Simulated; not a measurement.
# ZnInO: what a guessed cell relaxes into

Where does this trial cell of ZnInO go when cell and atoms are let free?

Program: an electronic-structure code. Level of theory: DFT PBE, scalar-relativistic, plane waves, PAW. These are calculated values, not measurements.

## (1) The system as given

Symmetry: P-6m2, No. 187, hexagonal system. The conventional cell has a = 3.785 Å, b = 3.785 Å, c = 3.636 Å, α = 90.00°, β = 90.00°, γ = 120.00°. Zn (site symmetry -6m2) is surrounded by 3 In at 2.19 Å and 6 O at 2.84 Å. In (site symmetry -6m2) is surrounded by 3 Zn at 2.19 Å and 6 O at 2.84 Å. Around O (site symmetry -6m2) lie 6 Zn at 2.84 Å and 6 In at 2.84 Å.

Coordinates:

```cif
data_structure
_symmetry_space_group_name_H-M 'P 1'
_symmetry_Int_Tables_number 1
_cell_length_a 3.7847
_cell_length_b 3.7847
_cell_length_c 3.6356
_cell_angle_alpha 90.000
_cell_angle_beta 90.000
_cell_angle_gamma 120.000
_cell_volume 45.10
loop_
_atom_site_label
_atom_site_type_symbol
_atom_site_fract_x
_atom_site_fract_y
_atom_site_fract_z
_atom_site_occupancy
Zn1 Zn 0.33333 0.66667 0.50000 1
In1 In 0.66667 0.33333 0.50000 1
O1 O 0.00000 0.00000 0.00000 1
```

The cell is invented: species swapped into a database cell of GdPPt (P-6m2, No. 187), with O on the Gd sites, In on the P sites and Zn on the Pt sites. Lengths come from tabulated atomic sizes and are only a guess.

## (2) A first look at the guess

input.yaml reads:

```yaml
crystal:
  lattice:
    - [3.78472724, 0.0, 0.0]
    - [-1.89236362, 3.27766994, 0.0]
    - [0.0, 0.0, 3.63564325]
  atoms:
    - { symbol: Zn, position: [0.33333333, 0.66666667, 0.5] }
    - { symbol: In, position: [0.66666667, 0.33333333, 0.5] }
    - { symbol: O, position: [0.0, 0.0, 0.0] }
basis:
  ecutwfc: 420
kpoints:
  mp_grid: { grid: [6, 6, 6] }
hamiltonian:
  xc: pbe
scf:
  occupations: { method: gaussian, width: 0.1 }
  lower_state_search: "off"
output:
  forces: true
  stress: true
  eigenvalues: true
```

The run is started by

```
> dft run input.yaml --threads 1 --pin off --max-ram 2560MiB --backend cpu --events-out ev --progress --plain --runs-dir out
```

Standard output (excerpt; [...] marks lines left out):

```text
[...]
SCF converged after 7 iterations
Free energy (F): -9478.768157 eV
[...]
E sigma→0 (E₀):  -9478.765949 eV
Entropy (-TS):   -0.004417 eV (-1.472 meV/atom)
Fermi energy:    10.375540 eV
[...]
--- Forces (eV/Å), atoms counted from 1 ---
  atom   1  Zn    -0.00000000    -0.00000000     0.00000000
  atom   2  In     0.00000000     0.00000000     0.00000000
  atom   3  O      0.00000000     0.00000000     0.00000000
[...]
--- Stress (GPa, compression-positive) ---
       53.999638       0.000000      -0.000000
        0.000000      53.999638      -0.000000
       -0.000000      -0.000000      -5.379939
  P = ⅓ Tr σ = 34.2064 GPa (342.064 kbar)
--- Band table (eV; the first three rows and the last of 28) ---
  k-point 0: bands = ["-6.5775", "-4.9979", "-4.9979", "-4.8916", "-4.5425", "-4.5425", "1.6736", "1.7987", "1.7987", "2.4270", "2.4270", "3.1588", "7.6913", "8.4891", "8.4891", "14.2583", "14.2583", "15.1328", "17.5441", "17.7032"]
[...]
```

Run time: 5.7 s. Hardware: 1 thread of Intel Xeon at 2.50GHz (Skylake/Cascade Lake), shared host; peak memory 0.36 GiB.

Read-out: pressure 34.2 GPa, largest force 0.00 eV/Å, gap on this mesh none (metal). A guess like this is first relaxed loosely on the coarse mesh.

## (3) Spin check on a coarse mesh

input.yaml: that of step 2 with these lines changed.

```diff
@@ -8,3 +8,3 @@
     - { symbol: In, position: [0.66666667, 0.33333333, 0.5] }
-    - { symbol: O, position: [0.0, 0.0, 0.0] }
+    - { symbol: O, position: [0.0, 0.0, 0.0], spin: 1.0 }
 basis:
@@ -22 +22,4 @@
   eigenvalues: true
+  populations: true
+magnetization:
+  spin_polarized: true
```

The run is started by

```
> dft run input.yaml --threads 1 --pin off --max-ram 2560MiB --backend cpu --events-out ev --progress --plain --runs-dir out
```

Standard output (excerpt; [...] marks lines left out):

```text
[...]
SCF converged after 18 iterations
Magnetization: -0.0000 μB (15.5000 up, 15.5000 down)
Absolute magnetization: 0.0000 μB (∫|ρ↑−ρ↓|, with the PAW one-centre terms)
Spin contamination: 0.0000 ħ² per cell (⟨S²⟩ above its minimum at these occupations)
Per-site moments (μB) at R_I (Å): [(-2.9015861548826467e-8, 0.9013592329823077), (-2.1083696371202516e-8, 0.9013592329823077), (-1.0193367563367221e-6, 1.172486937849257)]
Free energy (F): -9478.768157 eV
[...]
E sigma→0 (E₀):  -9478.765949 eV
Entropy (-TS):   -0.004417 eV (-1.472 meV/atom)
Fermi energy:    10.375511 eV
[...]
--- Forces (eV/Å), atoms counted from 1 ---
  atom   1  Zn    -0.00000000    -0.00000000     0.00000000
  atom   2  In     0.00000000     0.00000000     0.00000000
  atom   3  O      0.00000000     0.00000000     0.00000000
[...]
--- Stress (GPa, compression-positive) ---
       53.999731       0.000000      -0.000000
        0.000000      53.999731      -0.000000
       -0.000000      -0.000000      -5.379727
  P = ⅓ Tr σ = 34.2066 GPa (342.066 kbar)
--- Band table (eV; the first three rows and the last of 56) ---
  k-point 0 ↑: bands = ["-6.5775", "-4.9981", "-4.9981", "-4.8918", "-4.5427", "-4.5427", "1.6735", "1.7987", "1.7987", "2.4269", "2.4269", "3.1588", "7.6912", "8.4891", "8.4891", "14.2582", "14.2582", "15.1328", "17.5440", "17.7031"]
[...]
--- Löwdin populations: 3 sites ---
  site symbol       q [e]    m [muB]
     0     Zn     10.7917    -0.0000
     1     In     13.2613     0.0000
     2      O      6.7576    -0.0000
  spilling = 0.006112 (of n_electrons = 31.000000)
```

It took 22 s on 1 thread of Intel Xeon at 2.50GHz (Skylake/Cascade Lake), shared host; peak memory 0.38 GiB.

By site:

| atom | Löwdin electrons |
| --- | --- |
| Zn1 | 10.79 |
| In2 | 13.26 |
| O3 | 6.76 |

The Löwdin counts miss 0.19 of the 31 electrons, which the atomic orbitals do not span, so they are no charges.

The same cell is solved with trial moments on O. The largest site moment that stays is 0.00 μB and the cell's total 0.00 μB. The workflow keeps spin only above 0.25 μB on a site, so the next run goes without spin.

## (4) Rough relaxation on the coarse mesh

input.yaml: that of step 3 with these lines changed.

```diff
@@ -8,3 +8,3 @@
     - { symbol: In, position: [0.66666667, 0.33333333, 0.5] }
-    - { symbol: O, position: [0.0, 0.0, 0.0], spin: 1.0 }
+    - { symbol: O, position: [0.0, 0.0, 0.0] }
 basis:
@@ -22,4 +22,6 @@
   eigenvalues: true
-  populations: true
-magnetization:
-  spin_polarized: true
+relax:
+  adjacent_minimum: "off"
+  f_tol: 0.04
+  max_steps: 70
+  cell: { stress_tol: 0.4 }
```

The run is started by

```
> dft run input.yaml --threads 1 --pin off --max-ram 2560MiB --backend cpu --events-out ev --progress --plain --runs-dir out
```

Standard output:

```text
Warning: RAYON_NUM_THREADS=1 ignored (pool sized by the plan → 1); use --threads N
Engine: dft, x86_64-unknown-linux-gnu
Pseudopotentials: kind: paw
Pseudopotential: Zn, paw, valence charge 12, recommended cutoff 420 eV (normal), Zn.paw
Pseudopotential: In, paw, valence charge 13, recommended cutoff 420 eV (normal), In.paw
Pseudopotential: O, paw, valence charge 6, recommended cutoff 420 eV (normal), O.paw
Functional definition: PBE
  parameter kappa = 0.804
  parameter beta = 0.06672455060314922
  exchange = pbe_x(kappa = kappa, mu = beta*pi^2/3)
  correlation = pbe_c(beta = beta)
Crystal: 3 atoms, lattice volume = 45.100 Å³
Basis set: ecut = 420 eV, 877 PW (Γ), exchange–correlation on 54×54×50 points (8 copies of the dense FFT grid, shifted against one another)
Bands: 20, of which v1, the nominal top of the filled ones, is band 16 counted from 1 (15 counted from 0)
Symmetry: 12 space group operations
Space group: P-6m2 (ITA 187), of the structure as read, at distance tolerance 3.6e-5 Å
k-points: 28 of 216 (time reversal used)
Non-local potential: Zn, projectors of the file, l = 0: 2, l = 1: 2, l = 2: 3, l = 3: 1
Non-local potential: In, projectors of the file, l = 0: 2, l = 1: 2, l = 2: 2, l = 3: 2
Non-local potential: O, projectors of the file, l = 0: 2, l = 1: 2, l = 2: 1
PAW form: soft (Blöchl's): semilocal exchange-correlation on the pseudo side does not see the compensation charge
PAW one-centre angular grid: Zn, 590 points (default); XC on 64 Gauss nodes
PAW one-centre angular grid: In, 590 points (default); XC on 64 Gauss nodes
PAW one-centre angular grid: O, 110 points (default); XC on 64 Gauss nodes
Initial density: superposition of atomic densities (neutral atoms: chi_scale 0, normalization atom), corrected by the library's trained network
Initial wavefunctions: pseudopotential atomic-orbital guess
Functional: x = pbe(κ = 0.804, μ = 0.2195149727645171), c = pbe(β = 0.06672455060314922)
SCF iter   1: F=—  HF=-9478.769509 eV  |F-HF|=—  |Δ(HF+E_count)|=         —  Δρ=3.91e-3  dr2=1.00e-2  ethr=1.77e-3  ⟨swp⟩=5.8  Hψ=2908  notcnv=0
preconditioner: auto → none  [metal: Δε(μ)=0.033 eV  Ē_g=14.471 eV  σ=0.100 eV  W_gap=0.18  n_scr=8 (ndim 8)  ℏωp=30.8 eV  f_vac=0.000  D(μ)=1.02/eV (n_scr^D=8)  sad-step TF]
SCF iter   2: F=—  HF=-9478.768899 eV  |F-HF|=—  |Δ(HF+E_count)|=   6.10e-4  Δρ=2.45e-3  dr2=4.69e-3  ethr=3.23e-5  ⟨swp⟩=1.0  Hψ=785  notcnv=0
SCF iter   3: F=—  HF=-9478.768639 eV  |F-HF|=—  |Δ(HF+E_count)|=   2.60e-4  Δρ=1.77e-3  dr2=9.03e-4  ethr=1.51e-5  ⟨swp⟩=2.0  Hψ=811  notcnv=0
SCF iter   4: F=—  HF=-9478.768180 eV  |F-HF|=—  |Δ(HF+E_count)|=   4.60e-4  Δρ=3.23e-4  dr2=3.81e-5  ethr=2.91e-6  ⟨swp⟩=2.0  Hψ=758  notcnv=0
SCF iter   5: F=—  HF=-9478.768157 eV  |F-HF|=—  |Δ(HF+E_count)|=   2.23e-5  Δρ=9.37e-5  dr2=3.41e-6  ethr=1.23e-7  ⟨swp⟩=2.2  Hψ=888  notcnv=0
SCF iter   6: F=—  HF=-9478.768157 eV  |F-HF|=—  |Δ(HF+E_count)|=   1.26e-7  Δρ=3.82e-5  dr2=5.35e-7  ethr=1.10e-8  ⟨swp⟩=2.0  Hψ=948  notcnv=0
SCF iter   7: F=-9478.768157 eV  HF=-9478.768157 eV  |F-HF|=3.28e-9  |Δ(HF+E_count)|=   6.09e-8  Δρ=7.18e-6  dr2=1.74e-8  ethr=3.23e-10  ⟨swp⟩=6.4  Hψ=2513  notcnv=0
SCF 1 converged in 7 iterations: F = -9478.768157 eV  dr2 = 1.74e-8
relax step   1: F+E_penalty+E_count = -9478.76815729 eV  Δ(F+E_penalty+E_count) = +0.000e0 eV  max|allowed force component| = 2.853e-16 eV/Å  Δτ_max = 0.0000 Å  P = +34.206 GPa  Ω = 45.100 Å³  (7 SCF iters, dr2 threshold 1.00e-7 eV, accepted)
Crystal: 3 atoms, lattice volume = 49.147 Å³
Basis set: ecut = 420 eV, 949 PW (Γ), exchange–correlation on 54×54×50 points (8 copies of the dense FFT grid, shifted against one another)
Initial density: handed on by an earlier stage of this run
Initial wavefunctions: those handed on with the density
iter 1 solved again at ethr=1.27e-4 eV; its pass at ethr=3.10e-3 eV (dr2=3.95e-2 eV) is discarded
SCF iter   1: F=—  HF=-9479.902361 eV  |F-HF|=—  |Δ(HF+E_count)|=         —  Δρ=7.63e-3  dr2=3.96e-2  ethr=1.27e-4  ⟨swp⟩=1.0  Hψ=3866  notcnv=0
preconditioner: auto → none  [metal: Δε(μ)=0.109 eV  Ē_g=13.855 eV  σ=0.100 eV  W_gap=0.49  n_scr=8 (ndim 8)  ℏωp=29.5 eV  f_vac=0.000  D(μ)=0.93/eV (n_scr^D=8)]
SCF iter   2: F=—  HF=-9479.895363 eV  |F-HF|=—  |Δ(HF+E_count)|=   7.00e-3  Δρ=2.76e-3  dr2=3.27e-3  ethr=1.27e-4  ⟨swp⟩=1.0  Hψ=561  notcnv=0
SCF iter   3: F=—  HF=-9479.895053 eV  |F-HF|=—  |Δ(HF+E_count)|=   3.09e-4  Δρ=7.13e-4  dr2=1.23e-4  ethr=1.05e-5  ⟨swp⟩=2.0  Hψ=808  notcnv=0
SCF iter   4: F=—  HF=-9479.894996 eV  |F-HF|=—  |Δ(HF+E_count)|=   5.69e-5  Δρ=3.32e-4  dr2=3.05e-5  ethr=3.96e-7  ⟨swp⟩=2.8  Hψ=1087  notcnv=0
SCF iter   5: F=—  HF=-9479.895000 eV  |F-HF|=—  |Δ(HF+E_count)|=   3.34e-6  Δρ=8.86e-5  dr2=1.50e-6  ethr=9.85e-8  ⟨swp⟩=2.1  Hψ=828  notcnv=0
SCF iter   6: F=-9479.895000 eV  HF=-9479.895000 eV  |F-HF|=2.97e-8  |Δ(HF+E_count)|=   9.21e-7  Δρ=1.66e-5  dr2=6.26e-8  ethr=9.68e-10  ⟨swp⟩=7.2  Hψ=2951  notcnv=0
SCF 2 converged in 6 iterations: F = -9479.895000 eV  dr2 = 6.26e-8
relax step   2: F+E_penalty+E_count = -9479.89500050 eV  Δ(F+E_penalty+E_count) = -1.127e0 eV  max|allowed force component| = 1.667e-16 eV/Å  Δτ_max = 0.0000 Å  P = +16.057 GPa  Ω = 49.147 Å³  energy of the carried Pulay correction = -9.129e-3 eV  (6 SCF iters, dr2 threshold 3.00e-7 eV, accepted)
Crystal: 3 atoms, lattice volume = 50.901 Å³
Basis set: ecut = 420 eV, 971 PW (Γ), exchange–correlation on 54×54×50 points (8 copies of the dense FFT grid, shifted against one another)
iter 1 solved again at ethr=4.00e-5 eV; its pass at ethr=3.10e-3 eV (dr2=1.24e-2 eV) is discarded
SCF iter   1: F=—  HF=-9480.457175 eV  |F-HF|=—  |Δ(HF+E_count)|=         —  Δρ=5.45e-3  dr2=1.25e-2  ethr=4.00e-5  ⟨swp⟩=2.0  Hψ=4291  notcnv=0
preconditioner: auto → none  [metal: Δε(μ)=0.085 eV  Ē_g=13.516 eV  σ=0.100 eV  W_gap=0.39  n_scr=8 (ndim 8)  ℏωp=29.0 eV  f_vac=0.000  D(μ)=1.15/eV (n_scr^D=8)]
SCF iter   2: F=—  HF=-9480.454615 eV  |F-HF|=—  |Δ(HF+E_count)|=   2.56e-3  Δρ=2.26e-3  dr2=1.81e-3  ethr=4.00e-5  ⟨swp⟩=1.0  Hψ=560  notcnv=0
SCF iter   3: F=—  HF=-9480.454523 eV  |F-HF|=—  |Δ(HF+E_count)|=   9.20e-5  Δρ=5.88e-4  dr2=1.22e-4  ethr=5.85e-6  ⟨swp⟩=2.0  Hψ=872  notcnv=0
SCF iter   4: F=—  HF=-9480.454485 eV  |F-HF|=—  |Δ(HF+E_count)|=   3.83e-5  Δρ=2.22e-4  dr2=1.46e-5  ethr=3.94e-7  ⟨swp⟩=3.2  Hψ=1064  notcnv=0
SCF iter   5: F=—  HF=-9480.454485 eV  |F-HF|=—  |Δ(HF+E_count)|=   7.34e-7  Δρ=5.92e-5  dr2=8.19e-7  ethr=4.71e-8  ⟨swp⟩=2.7  Hψ=1079  notcnv=0
SCF iter   6: F=-9480.454486 eV  HF=-9480.454486 eV  |F-HF|=1.89e-8  |Δ(HF+E_count)|=   8.01e-7  Δρ=1.06e-5  dr2=3.10e-8  ethr=9.68e-10  ⟨swp⟩=7.4  Hψ=3047  notcnv=0
SCF 3 converged in 6 iterations: F = -9480.454486 eV  dr2 = 3.10e-8
relax step   3: F+E_penalty+E_count = -9480.45448624 eV  Δ(F+E_penalty+E_count) = -5.595e-1 eV  max|allowed force component| = 9.271e-17 eV/Å  Δτ_max = 0.0000 Å  P = +6.760 GPa  Ω = 50.901 Å³  energy of the carried Pulay correction = -1.272e-2 eV  (6 SCF iters, dr2 threshold 3.00e-7 eV, accepted)
[... 11 lines left out ...]
relax step   4: F+E_penalty+E_count = -9480.59214377 eV  Δ(F+E_penalty+E_count) = -1.377e-1 eV  max|allowed force component| = 2.957e-16 eV/Å  Δτ_max = 0.0000 Å  P = -2.201 GPa  Ω = 54.688 Å³  energy of the carried Pulay correction = -2.026e-2 eV  (6 SCF iters, dr2 threshold 3.00e-7 eV, accepted)
[... 12 lines left out ...]
relax step   5: F+E_penalty+E_count = -9480.62280509 eV  Δ(F+E_penalty+E_count) = -3.066e-2 eV  max|allowed force component| = 2.294e-16 eV/Å  Δτ_max = 0.0000 Å  P = +0.468 GPa  Ω = 51.499 Å³  energy of the carried Pulay correction = -1.376e-2 eV  (7 SCF iters, dr2 threshold 3.00e-7 eV, accepted)
[... 11 lines left out ...]
relax step   6: F+E_penalty+E_count = -9480.62265495 eV  Δ(F+E_penalty+E_count) = +1.501e-4 eV  max|allowed force component| = 1.018e-16 eV/Å  Δτ_max = 0.0000 Å  P = -0.089 GPa  Ω = 52.131 Å³  energy of the carried Pulay correction = -1.509e-2 eV  (6 SCF iters, dr2 threshold 3.00e-7 eV, accepted)
[... 12 lines left out ...]
relax step   7: F+E_penalty+E_count = -9480.71515472 eV  Δ(F+E_penalty+E_count) = -9.250e-2 eV  max|allowed force component| = 1.118e-16 eV/Å  Δτ_max = 0.0000 Å  P = +1.985 GPa  Ω = 52.131 Å³  stress off target by 2.95e0 GPa  SCF on the basis re-selected at this cell (its energy is not comparable with the rows above)  (7 SCF iters)
[... 13 lines left out ...]
relax step   8: F+E_penalty+E_count = -9480.72597944 eV  Δ(F+E_penalty+E_count) = -1.082e-2 eV  max|allowed force component| = 7.710e-17 eV/Å  Δτ_max = 0.0000 Å  P = +0.705 GPa  Ω = 52.852 Å³  energy of the carried Pulay correction = -1.355e-3 eV  (6 SCF iters, dr2 threshold 3.00e-7 eV, accepted)
[... 12 lines left out ...]
relax step   9: F+E_penalty+E_count = -9480.72668084 eV  Δ(F+E_penalty+E_count) = -7.014e-4 eV  max|allowed force component| = 1.187e-16 eV/Å  Δτ_max = 0.0000 Å  P = +0.032 GPa  Ω = 53.297 Å³  energy of the carried Pulay correction = -2.271e-3 eV  (6 SCF iters, dr2 threshold 3.00e-7 eV, accepted)
iter 1 solved again at ethr=4.83e-7 eV; its pass at ethr=3.10e-3 eV (dr2=1.50e-4 eV) is discarded
SCF iter   1: F=—  HF=-9480.728785 eV  |F-HF|=—  |Δ(HF+E_count)|=         —  Δρ=3.55e-4  dr2=3.93e-6  ethr=4.83e-7  ⟨swp⟩=2.5  Hψ=4031  notcnv=0
preconditioner: auto → none  [metal: Δε(μ)=0.037 eV  Ē_g=13.143 eV  σ=0.100 eV  W_gap=0.20  n_scr=8 (ndim 8)  ℏωp=28.3 eV  f_vac=0.000  D(μ)=3.97/eV (n_scr^D=44)]
SCF iter   2: F=—  HF=-9480.729114 eV  |F-HF|=—  |Δ(HF+E_count)|=   3.29e-4  Δρ=1.77e-4  dr2=9.11e-7  ethr=1.27e-8  ⟨swp⟩=2.0  Hψ=992  notcnv=0
SCF iter   3: F=—  HF=-9480.729228 eV  |F-HF|=—  |Δ(HF+E_count)|=   1.14e-4  Δρ=4.85e-5  dr2=4.05e-7  ethr=2.94e-9  ⟨swp⟩=2.0  Hψ=996  notcnv=0
SCF iter   4: F=—  HF=-9480.729232 eV  |F-HF|=—  |Δ(HF+E_count)|=   3.60e-6  Δρ=1.57e-5  dr2=1.50e-8  ethr=1.31e-9  ⟨swp⟩=2.0  Hψ=760  notcnv=0
iter 5 did not close the SCF: its close was put off for the readings that it lacked (scf_convergence_deferred on its scf_iter line)
SCF iter   5: F=-9480.729233 eV  HF=-9480.729233 eV  |F-HF|=6.57e-9  |Δ(HF+E_count)|=   7.77e-7  Δρ=2.12e-6  dr2=9.61e-10  ethr=4.83e-11  ⟨swp⟩=2.0  Hψ=985  notcnv=0
SCF iter   6: F=-9480.729233 eV  HF=-9480.729233 eV  |F-HF|=2.36e-11  |Δ(HF+E_count)|=   7.16e-9  Δρ=2.84e-7  dr2=2.99e-11  ethr=3.10e-12  ⟨swp⟩=2.1  Hψ=1752  notcnv=0
SCF 10 converged in 6 iterations: F = -9480.729233 eV  dr2 = 2.99e-11
relax step  10: F+E_penalty+E_count = -9480.72923259 eV  Δ(F+E_penalty+E_count) = -2.552e-3 eV  max|allowed force component| = 1.264e-16 eV/Å  Δτ_max = 0.0000 Å  P = +0.034 GPa  Ω = 53.297 Å³  stress off target by 4.37e-2 GPa  SCF on the basis re-selected at this cell (its energy is not comparable with the rows above)  (6 SCF iters)
basis re-selected at this cell: Δ(F+E_penalty+E_count) = -2.552e-3 eV, ΔP = +0.002 GPa vs the last step (what re-selecting the basis moved, of the pressure what is left beyond the Pulay correction that the steps carried, after the strain that the cell walked since its last selection, with what the two solves' SCF thresholds leave and, on support functions, any second-order correction that the steps lacked; it is no measure of the basis error at this ecutwfc). This SCF's stress stands 4.37e-2 GPa from its target on what of the cell is left free (relax.cell.stress_tol is 4.00e-1 GPa) and its largest allowed force component is 1.26e-16 eV/Å (relax.f_tol is 4.00e-2 eV/Å): within both
SCF converged after 6 iterations
Free energy (F): -9480.729233 eV
Harris-Foulkes:  -9480.729233 eV  (|F-HF|=2.36e-11)
Internal energy: -9480.709381 eV  (E = F + TS)
E sigma→0 (E₀):  -9480.719307 eV
Entropy (-TS):   -0.019852 eV (-6.617 meV/atom)
Fermi energy:    7.800138 eV
--- Per-component energies (eV) ---
  E_band       = -25.492065
  E_kinetic    = 540.519871
  E_local      = -3097.792517  (includes V_loc(G=0)·N_el)
  E_nonlocal   = 1026.891222
  E_hartree    = 1237.140605
  E_xc         = -424.936191
  E_vxc        = -243.100034  (∫ρ·V_xc dr)
  E_paw        = -6134.507777  (= ΣΔE_a)
  E_vpaw       = -726.293701  (= ΣTr[D̂ρ^β])
  E_aug_tail   = 0.001900  (compensation charges beyond the density's cutoff)
  E_ewald      = -2628.026493
  E_smearing   = -0.019852  (= −TS)
  E_closure    = 0.000000  (closes the sum)
  Σ components = -9480.729233   (vs F -9480.729233, Δ=0.00e0)
--- Forces (eV/Å), atoms counted from 1 ---
  atom   1  Zn     0.00000000     0.00000000    -0.00000000
  atom   2  In     0.00000000    -0.00000000     0.00000000
  atom   3  O     -0.00000000     0.00000000    -0.00000000
  max |Σ_I F_I| component: 7.17e-17 eV/Å
--- Stress (GPa, compression-positive) ---
        0.028483      -0.000000      -0.000000
       -0.000000       0.028483       0.000000
       -0.000000       0.000000       0.043677
  P = ⅓ Tr σ = 0.0335 GPa (0.335 kbar)
--- Band table (eV; the first three rows and the last of 28) ---
  k-point 0: bands = ["-8.2643", "-6.7619", "-6.5513", "-6.5513", "-6.3712", "-6.3712", "0.4188", "0.6514", "0.6514", "0.9728", "0.9728", "1.0241", "6.0972", "6.0972", "7.2356", "9.7477", "9.7477", "10.5304", "15.2578", "16.3402"]
  k-point 1: bands = ["-8.1906", "-6.6690", "-6.5445", "-6.5445", "-6.4119", "-6.4119", "0.4719", "0.6669", "0.6669", "0.9361", "0.9361", "1.2772", "6.2010", "6.2010", "6.9295", "10.1444", "10.1444", "10.8403", "12.4164", "16.2148"]
  k-point 2: bands = ["-8.0366", "-6.5309", "-6.5309", "-6.4916", "-6.4916", "-6.4859", "0.5635", "0.6970", "0.6970", "0.8651", "0.8651", "1.9615", "6.4214", "6.4214", "6.4625", "9.2203", "11.1455", "11.1455", "11.9087", "15.9009"]
  k-point 27: bands = ["-7.9896", "-6.5482", "-6.5367", "-6.5313", "-6.4293", "-6.3476", "0.6655", "0.7299", "0.8675", "0.8693", "0.9699", "5.0179", "5.2247", "5.4367", "5.7262", "5.8938", "9.8514", "10.7010", "11.0692", "16.3706"]
--- Relaxed structure (8 steps of the walk, 8 accepted, 2 SCFs on fresh bases) ---
  F+E_penalty+E_count = -9480.72923259 eV   max|allowed force component| = 1.264e-16 eV/Å   (the final SCF, on the basis selected at the relaxed cell)
  cell:  # Å, volume = 53.2974 Å³
    - [4.383909182352578, 3.326127929630572e-17, -2.7384497556734676e-18]
    - [-2.191954591176289, 3.796576719801201, 1.3692248778367342e-18]
    - [-2.6305796250617486e-18, 4.753842732707347e-34, 3.202228583212003]
  atoms:
    - { symbol: Zn, position: [0.3333333333333333, 0.6666666666666666, 0.49999999999999994] }
    - { symbol: In, position: [0.6666666666666666, 0.3333333333333333, 0.49999999999999994] }
    - { symbol: O, position: [-7.702893762735314e-34, -2.203466922480976e-34, 5.3571359864010435e-36] }
```

Wall time 72 s (1 thread of Intel Xeon at 2.50GHz (Skylake/Cascade Lake), shared host); peak memory 0.39 GiB.

Relaxation path:

| step | energy from step 1 (eV/cell) | largest force component (eV/Å) | pressure (GPa) | volume (Å³) |
| --- | --- | --- | --- | --- |
| 1 | 0.0000 | 0.0000 | 34.21 | 45.10 |
| 2 | -1.1268 | 0.0000 | 16.06 | 49.15 |
| 3 | -1.6863 | 0.0000 | 6.76 | 50.90 |
| 4 | -1.8240 | 0.0000 | -2.20 | 54.69 |
| 5 | -1.8546 | 0.0000 | 0.47 | 51.50 |
| 6 | -1.8545 | 0.0000 | -0.09 | 52.13 |
| 7 | -1.9470 | 0.0000 | 1.99 | 52.13 |
| 8 | -1.9578 | 0.0000 | 0.70 | 52.85 |
| 9 | -1.9585 | 0.0000 | 0.03 | 53.30 |
| 10 | -1.9611 | 0.0000 | 0.03 | 53.30 |

Step 1 is the start. Steps 7, 10 each repeat the geometry before them on a plane-wave basis chosen anew, so the energy can jump there without any move.

|  | before | after | change |
| --- | --- | --- | --- |
| a (Å) | 3.785 | 4.384 | +15.8 % |
| b (Å) | 3.785 | 4.384 | +15.8 % |
| c (Å) | 3.636 | 3.202 | -11.9 % |
| volume (Å³/atom) | 15.03 | 17.77 | +18.2 % |
| shortest distance (Å) | 2.185 | 2.531 | +15.8 % |
| space group (0.01 Å) | P-6m2 | P-6m2 | same |

The run keeps the 12 symmetry operations of the start, so it could not have lowered the symmetry.

(Part 1 of 2 ends here.)
